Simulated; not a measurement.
# 64-atom supercell of zincblende CuI, part 3 of 3

PAW. Earlier steps stand in the parts before.

## Step 4: r²SCAN single point

Contents of in.yaml:

```yaml
crystal:
  lattice:
    - [11.881670, 0.000000, 0.000000]
    - [0.000000, 11.881670, 0.000000]
    - [0.000000, 0.000000, 11.881670]
  atoms:
    - { symbol: Cu, position: [0.000000, 0.000000, 0.000000] }
    - { symbol: Cu, position: [0.000000, 0.000000, 0.500000] }
    - { symbol: Cu, position: [0.000000, 0.500000, 0.000000] }
    - { symbol: Cu, position: [0.000000, 0.500000, 0.500000] }
    - { symbol: Cu, position: [0.500000, 0.000000, 0.000000] }
    - { symbol: Cu, position: [0.500000, 0.000000, 0.500000] }
    - { symbol: Cu, position: [0.500000, 0.500000, 0.000000] }
    - { symbol: Cu, position: [0.500000, 0.500000, 0.500000] }
    - { symbol: Cu, position: [0.250000, 0.250000, 0.000000] }
    - { symbol: Cu, position: [0.250000, 0.250000, 0.500000] }
    - { symbol: Cu, position: [0.250000, 0.750000, 0.000000] }
    - { symbol: Cu, position: [0.250000, 0.750000, 0.500000] }
    - { symbol: Cu, position: [0.750000, 0.250000, 0.000000] }
    - { symbol: Cu, position: [0.750000, 0.250000, 0.500000] }
    - { symbol: Cu, position: [0.750000, 0.750000, 0.000000] }
    - { symbol: Cu, position: [0.750000, 0.750000, 0.500000] }
    - { symbol: Cu, position: [0.250000, 0.000000, 0.250000] }
    - { symbol: Cu, position: [0.250000, 0.000000, 0.750000] }
    - { symbol: Cu, position: [0.250000, 0.500000, 0.250000] }
    - { symbol: Cu, position: [0.250000, 0.500000, 0.750000] }
    - { symbol: Cu, position: [0.750000, 0.000000, 0.250000] }
    - { symbol: Cu, position: [0.750000, 0.000000, 0.750000] }
    - { symbol: Cu, position: [0.750000, 0.500000, 0.250000] }
    - { symbol: Cu, position: [0.750000, 0.500000, 0.750000] }
    - { symbol: Cu, position: [0.000000, 0.250000, 0.250000] }
    - { symbol: Cu, position: [0.000000, 0.250000, 0.750000] }
    - { symbol: Cu, position: [0.000000, 0.750000, 0.250000] }
    - { symbol: Cu, position: [0.000000, 0.750000, 0.750000] }
    - { symbol: Cu, position: [0.500000, 0.250000, 0.250000] }
    - { symbol: Cu, position: [0.500000, 0.250000, 0.750000] }
    - { symbol: Cu, position: [0.500000, 0.750000, 0.250000] }
    - { symbol: Cu, position: [0.500000, 0.750000, 0.750000] }
    - { symbol: I, position: [0.125000, 0.125000, 0.125000] }
    - { symbol: I, position: [0.125000, 0.125000, 0.625000] }
    - { symbol: I, position: [0.125000, 0.625000, 0.125000] }
    - { symbol: I, position: [0.125000, 0.625000, 0.625000] }
    - { symbol: I, position: [0.625000, 0.125000, 0.125000] }
    - { symbol: I, position: [0.625000, 0.125000, 0.625000] }
    - { symbol: I, position: [0.625000, 0.625000, 0.125000] }
    - { symbol: I, position: [0.625000, 0.625000, 0.625000] }
    - { symbol: I, position: [0.375000, 0.375000, 0.125000] }
    - { symbol: I, position: [0.375000, 0.375000, 0.625000] }
    - { symbol: I, position: [0.375000, 0.875000, 0.125000] }
    - { symbol: I, position: [0.375000, 0.875000, 0.625000] }
    - { symbol: I, position: [0.875000, 0.375000, 0.125000] }
    - { symbol: I, position: [0.875000, 0.375000, 0.625000] }
    - { symbol: I, position: [0.875000, 0.875000, 0.125000] }
    - { symbol: I, position: [0.875000, 0.875000, 0.625000] }
    - { symbol: I, position: [0.375000, 0.125000, 0.375000] }
    - { symbol: I, position: [0.375000, 0.125000, 0.875000] }
    - { symbol: I, position: [0.375000, 0.625000, 0.375000] }
    - { symbol: I, position: [0.375000, 0.625000, 0.875000] }
    - { symbol: I, position: [0.875000, 0.125000, 0.375000] }
    - { symbol: I, position: [0.875000, 0.125000, 0.875000] }
    - { symbol: I, position: [0.875000, 0.625000, 0.375000] }
    - { symbol: I, position: [0.875000, 0.625000, 0.875000] }
    - { symbol: I, position: [0.125000, 0.375000, 0.375000] }
    - { symbol: I, position: [0.125000, 0.375000, 0.875000] }
    - { symbol: I, position: [0.125000, 0.875000, 0.375000] }
    - { symbol: I, position: [0.125000, 0.875000, 0.875000] }
    - { symbol: I, position: [0.625000, 0.375000, 0.375000] }
    - { symbol: I, position: [0.625000, 0.375000, 0.875000] }
    - { symbol: I, position: [0.625000, 0.875000, 0.375000] }
    - { symbol: I, position: [0.625000, 0.875000, 0.875000] }
kpoints:
  mp_grid: { grid: [1, 1, 1] }
hamiltonian:
  xc: r2scan
scf:
  occupations: { method: fermi_dirac, width: 0.01 }
output:
  forces: true
  eigenvalues: true
  populations: true
  eigenstates: { kpoints: [[0, 0, 0]], e_range: [-6.0, 6.0], localisation: true }
```

Command:

```sh
> dft run in.yaml --threads 11 --pin off --max-ram 161500MiB --runs-dir r --events-out ev --progress --plain --backend cuda --devices 0, --max-vram 75GiB
```

Standard output:

```text
Pseudopotentials: kind: paw
Functional definition: r2SCAN
  parameter k0 = 0.174
  parameter k1 = 0.065
  parameter a1 = 4.9479
  exchange = r2scan_x(k0 = k0, k1 = k1, a1 = a1)
  correlation = r2scan_c
Crystal: 64 atoms, lattice volume = 1677.384 Å³
Basis set: ecut = 500 eV, 42691 PW (Γ), exchange–correlation on 360×360×360 points (64 copies of the dense FFT grid, shifted against one another)
Bands: 692, of which v1, the nominal top of the filled ones, is band 576 counted from 1 (575 counted from 0)
Symmetry: 768 space group operations
Space group: F-43m (ITA 216), of the structure as read, at distance tolerance 1.2e-4 Å
k-points: 1
Non-local potential: Cu, projectors of the file, l = 0: 3, l = 1: 2, l = 2: 3, l = 3: 1
Non-local potential: I, projectors of the file, l = 0: 2, l = 1: 2, l = 2: 2, l = 3: 2
PAW form: soft (Blöchl's): semilocal exchange-correlation on the pseudo side does not see the compensation charge
PAW frozen core: Cu, regenerated for the run's functional (the file was generated under x = pbe(κ = 0.804, μ = 0.2195149727645171), c = pbe(β = 0.06672455060314922))
PAW frozen core: I, regenerated for the run's functional (the file was generated under x = pbe(κ = 0.804, μ = 0.2195149727645171), c = pbe(β = 0.06672455060314922))
PAW one-centre angular grid: Cu, 590 points (default); XC on 160 Gauss nodes
PAW one-centre angular grid: I, 590 points (default); XC on 160 Gauss nodes
Initial density: superposition of atomic densities (neutral atoms: chi_scale 0, normalization atom), corrected by the library's trained network
Initial wavefunctions: pseudopotential atomic-orbital guess
Functional: x = r2scan, c = r2scan; τ floored in thin density (d = 2e-4 eV/Å³)
SCF iter   1: F=—  HF=-453107.805874 eV  |F-HF|=—  |Δ(HF+E_count)|=         —  Δρ=2.36e-2  dr2=5.46e0  dr2_τ=3.98e-2  ethr=1.77e-3  ⟨swp⟩=6.0  Hψ=2625  notcnv=0  defer=80
preconditioner: auto → Resta (q_TF=auto, 2.563 Å⁻¹)  ε∞=6.1  [insulator: Δε(μ)=1.989 eV  Ē_g=9.622 eV  σ=0.010 eV  W_gap=1.00  n_scr=460 (ndim 8)  ℏωp=21.8 eV  f_vac=0.161  D(μ)=0.00/eV (n_scr^D=0)  ε∞_Penn≈6.1]
SCF iter   2: F=—  HF=-453107.640734 eV  |F-HF|=—  |Δ(HF+E_count)|=   1.65e-1  Δρ=1.09e-2  dr2=1.03e0  dr2_τ=4.51e-2  ethr=4.74e-4  ⟨swp⟩=3.0  Hψ=1352  notcnv=0  defer=108
SCF iter   3: F=—  HF=-453107.082869 eV  |F-HF|=—  |Δ(HF+E_count)|=   5.58e-1  Δρ=5.20e-3  dr2=2.87e-1  dr2_τ=2.41e-3  ethr=8.93e-5  ⟨swp⟩=2.0  Hψ=1168  notcnv=0  defer=108
SCF iter   4: F=—  HF=-453107.030083 eV  |F-HF|=—  |Δ(HF+E_count)|=   5.28e-2  Δρ=5.85e-4  dr2=3.86e-3  dr2_τ=4.02e-4  ethr=2.49e-5  ⟨swp⟩=2.0  Hψ=952  notcnv=0  defer=108
SCF iter   5: F=—  HF=-453107.039849 eV  |F-HF|=—  |Δ(HF+E_count)|=   9.77e-3  Δρ=2.47e-4  dr2=1.01e-3  dr2_τ=2.20e-5  ethr=3.35e-7  ⟨swp⟩=2.0  Hψ=879  notcnv=0  defer=108
SCF iter   6: F=—  HF=-453107.035932 eV  |F-HF|=—  |Δ(HF+E_count)|=   3.92e-3  Δρ=1.55e-4  dr2=2.40e-4  dr2_τ=2.70e-6  ethr=8.74e-8  ⟨swp⟩=2.0  Hψ=872  notcnv=0  defer=108
SCF iter   7: F=—  HF=-453107.035971 eV  |F-HF|=—  |Δ(HF+E_count)|=   3.90e-5  Δρ=1.11e-5  dr2=3.44e-6  dr2_τ=3.34e-8  ethr=2.08e-8  ⟨swp⟩=2.0  Hψ=871  notcnv=0  defer=108
SCF iter   8: F=—  HF=-453107.043600 eV  |F-HF|=—  |Δ(HF+E_count)|=   7.63e-3  Δρ=3.58e-6  dr2=3.92e-7  dr2_τ=2.91e-9  ethr=2.99e-10  ⟨swp⟩=2.0  Hψ=840  notcnv=0  defer=108
SCF iter   9: F=-453107.043600 eV  HF=-453107.043600 eV  |F-HF|=4.60e-9  |Δ(HF+E_count)|=   1.24e-7  Δρ=7.73e-7  dr2=7.99e-9  dr2_τ=2.52e-10  ethr=8.68e-12  ⟨swp⟩=17.0  Hψ=4564  notcnv=0
SCF 1 converged in 9 iterations: F = -453107.043600 eV  dr2 = 7.99e-9
NSCF: frozen V_eff on 1 k-points
SCF converged after 9 iterations
Free energy (F): -453107.043600 eV
Harris-Foulkes:  -453107.043600 eV  (|F-HF|=4.60e-9)
Internal energy: -453107.043600 eV  (E = F + TS)
E sigma→0 (E₀):  -453107.043600 eV
Fermi energy:    9.797725 eV
--- Per-component energies (eV) ---
  E_band       = -28196.497312
  E_kinetic    = 15681.287522
  E_local      = -239707.351737  (includes V_loc(G=0)·N_el)
  E_nonlocal   = 10257.388058
  E_hartree    = 111812.691477
  E_xc         = -6483.577075
  E_vxc        = -8350.039128  (∫ρ·V_xc dr)
  E_paw        = -208994.415126  (= ΣΔE_a)
  E_vpaw       = -30234.632529  (= ΣTr[D̂ρ^β])
  E_aug_tail   = 0.003248  (compensation charges beyond the density's cutoff)
  E_vtau       = 531.448454  (kinetic-family band-sum trace: ∫τ·v_τ [+ j·A + Jᵃ·Aᵃ] dr)
  E_ewald      = -135665.772209
  E_core_change = -7.297759  (= ΣΔE_core)
  E_smearing   = -0.000000  (= −TS)
  E_closure    = -0.000000  (closes the sum)
  Σ components = -453107.043600   (vs F -453107.043600, Δ=0.00e0)
--- Forces (eV/Å), atoms counted from 1 ---
  atom   1  Cu     0.00000000     0.00000000     0.00000000
  atom   2  Cu     0.00000000    -0.00000000     0.00000000
  atom   3  Cu    -0.00000000     0.00000000     0.00000000
  atom   4  Cu     0.00000000     0.00000000     0.00000000
  atom   5  Cu     0.00000000     0.00000000    -0.00000000
  atom   6  Cu    -0.00000000     0.00000000    -0.00000000
  atom   7  Cu     0.00000000     0.00000000    -0.00000000
  atom   8  Cu    -0.00000000     0.00000000    -0.00000000
  atom   9  Cu     0.00000000     0.00000000     0.00000000
  atom  10  Cu     0.00000000     0.00000000     0.00000000
  atom  11  Cu    -0.00000000     0.00000000    -0.00000000
  atom  12  Cu    -0.00000000     0.00000000     0.00000000
  atom  13  Cu     0.00000000     0.00000000     0.00000000
  atom  14  Cu     0.00000000     0.00000000     0.00000000
  atom  15  Cu     0.00000000     0.00000000    -0.00000000
  atom  16  Cu    -0.00000000     0.00000000    -0.00000000
  atom  17  Cu     0.00000000     0.00000000     0.00000000
  atom  18  Cu     0.00000000    -0.00000000     0.00000000
  atom  19  Cu    -0.00000000     0.00000000     0.00000000
  atom  20  Cu     0.00000000     0.00000000     0.00000000
  atom  21  Cu     0.00000000     0.00000000     0.00000000
  atom  22  Cu     0.00000000     0.00000000    -0.00000000
  atom  23  Cu    -0.00000000     0.00000000    -0.00000000
  atom  24  Cu     0.00000000     0.00000000     0.00000000
  atom  25  Cu     0.00000000     0.00000000     0.00000000
  atom  26  Cu     0.00000000     0.00000000     0.00000000
  atom  27  Cu     0.00000000     0.00000000     0.00000000
  atom  28  Cu     0.00000000     0.00000000     0.00000000
  atom  29  Cu     0.00000000     0.00000000    -0.00000000
  atom  30  Cu     0.00000000     0.00000000    -0.00000000
  atom  31  Cu    -0.00000000     0.00000000    -0.00000000
  atom  32  Cu     0.00000000     0.00000000    -0.00000000
  atom  33  I      0.00000000     0.00000000     0.00000000
  atom  34  I      0.00000000     0.00000000    -0.00000000
  atom  35  I      0.00000000     0.00000000    -0.00000000
  atom  36  I      0.00000000    -0.00000000     0.00000000
  atom  37  I      0.00000000    -0.00000000    -0.00000000
  atom  38  I      0.00000000    -0.00000000     0.00000000
  atom  39  I      0.00000000     0.00000000    -0.00000000
  atom  40  I      0.00000000     0.00000000     0.00000000
  atom  41  I      0.00000000     0.00000000     0.00000000
  atom  42  I      0.00000000     0.00000000     0.00000000
  atom  43  I      0.00000000     0.00000000     0.00000000
  atom  44  I      0.00000000     0.00000000     0.00000000
  atom  45  I      0.00000000     0.00000000    -0.00000000
  atom  46  I      0.00000000     0.00000000    -0.00000000
  atom  47  I      0.00000000     0.00000000     0.00000000
  atom  48  I      0.00000000    -0.00000000     0.00000000
  atom  49  I      0.00000000     0.00000000    -0.00000000
  atom  50  I      0.00000000     0.00000000     0.00000000
  atom  51  I      0.00000000     0.00000000     0.00000000
  atom  52  I      0.00000000     0.00000000     0.00000000
  atom  53  I      0.00000000     0.00000000     0.00000000
  atom  54  I     -0.00000000     0.00000000    -0.00000000
  atom  55  I      0.00000000     0.00000000    -0.00000000
  atom  56  I      0.00000000     0.00000000     0.00000000
  atom  57  I      0.00000000    -0.00000000    -0.00000000
  atom  58  I      0.00000000    -0.00000000    -0.00000000
  atom  59  I      0.00000000     0.00000000    -0.00000000
  atom  60  I     -0.00000000     0.00000000    -0.00000000
  atom  61  I      0.00000000     0.00000000    -0.00000000
  atom  62  I      0.00000000     0.00000000     0.00000000
  atom  63  I      0.00000000     0.00000000     0.00000000
  atom  64  I      0.00000000     0.00000000     0.00000000
  max |Σ_I F_I| component: 5.78e-24 eV/Å
--- Band table (eV) ---
  k-point 0: bands = [... 564 lower levels ..., "8.1117", "8.1117", "8.1117", "8.1117", "8.1117", "8.1117", "8.1117", "8.1117", "8.1117", "8.8958", "8.8958", "8.8958", "10.6886", "11.4931", "11.4931", "11.4931", "11.4931", "11.7109", "11.7109", "11.7109", "12.0349", "12.0349", "12.0349", "12.3886", ... 104 higher levels ...]
--- Löwdin populations: 64 sites ---
  site symbol       q [e]
     0     Cu     18.5190
     1     Cu     18.5190
     2     Cu     18.5190
     3     Cu     18.5190
     4     Cu     18.5190
     5     Cu     18.5190
     6     Cu     18.5190
     7     Cu     18.5190
     8     Cu     18.5190
     9     Cu     18.5190
    10     Cu     18.5190
    11     Cu     18.5190
    12     Cu     18.5190
    13     Cu     18.5190
    14     Cu     18.5190
    15     Cu     18.5190
    16     Cu     18.5190
    17     Cu     18.5190
    18     Cu     18.5190
    19     Cu     18.5190
    20     Cu     18.5190
    21     Cu     18.5190
    22     Cu     18.5190
    23     Cu     18.5190
    24     Cu     18.5190
    25     Cu     18.5190
    26     Cu     18.5190
    27     Cu     18.5190
    28     Cu     18.5190
    29     Cu     18.5190
    30     Cu     18.5190
    31     Cu     18.5190
    32      I     17.3034
    33      I     17.3034
    34      I     17.3034
    35      I     17.3034
    36      I     17.3034
    37      I     17.3034
    38      I     17.3034
    39      I     17.3034
    40      I     17.3034
    41      I     17.3034
    42      I     17.3034
    43      I     17.3034
    44      I     17.3034
    45      I     17.3034
    46      I     17.3034
    47      I     17.3034
    48      I     17.3034
    49      I     17.3034
    50      I     17.3034
    51      I     17.3034
    52      I     17.3034
    53      I     17.3034
    54      I     17.3034
    55      I     17.3034
    56      I     17.3034
    57      I     17.3034
    58      I     17.3034
    59      I     17.3034
    60      I     17.3034
    61      I     17.3034
    62      I     17.3034
    63      I     17.3034
  spilling = 0.004931 (of n_electrons = 1152.000000)
```

Run time: 6.3 s. Hardware: 1 × NVIDIA H100 80GB HBM3 with 11 threads of AMD EPYC 7R13, shared host; peak host memory 4.1 GiB.

Top filled level 8.896 eV, lowest empty level 10.689 eV: 1.79 eV apart at the Γ point alone.

Frontier states and how far they spread:

| level (eV) | spin | filling | atoms sharing it | main element | its share | largest atom |
| --- | --- | --- | --- | --- | --- | --- |
| 0.00 | both | 2.00 | 61.0 | Cu | 0.61 | – |
| 0.00 | both | 2.00 | 61.0 | Cu | 0.61 | – |
| 0.00 | both | 2.00 | 61.0 | Cu | 0.61 | – |
| 1.79 | both | 0.00 | 59.2 | Cu | 0.64 | – |

The forces are under 0.005 eV/Å at this level too; no stress was asked, so this says nothing of the cell.

## Step 5: Results

This closing draws on all 3 parts. Changes of volume or cell count from the first structure of part 1.

```
             level         time   k points  top filled to lowest empty (eV)  energy (eV/atom)  pressure (GPa)
PBEsol, relaxation  7.2 s (GPU)  (¼, ¼, ¼)                             2.03        -7010.6448           -0.04
             HSE06   63 s (GPU)          Γ                             2.78        -7071.1893               -
            r²SCAN  6.3 s (GPU)          Γ                             1.79        -7079.7976               -
```

```
     quantity                                                                         value
   relaxation                                              2 recorded steps, 0.00 eV gained
largest shift                                                                        0.00 Å
 relaxed cell  a = 11.882 Å, b = 11.882 Å, c = 11.882 Å, α = 90.00°, β = 90.00°, γ = 90.00°
```

**In words.** The atoms kept their fractional positions, and energy and volume hardly changed. At the same k points, r²SCAN gives a spacing 0.98 eV smaller than the 2.78 eV of HSE06. The relaxation ran on other k points, so part of any difference from the later rows can come from the mesh. The HSE06 single point took about 10 times as long as the r²SCAN one on the same kind of device. No spin–orbit coupling is included; with elements this heavy it would shift the edges. With one k point the spacing samples only the states that fold onto it, so it can exceed the gap over the zone.
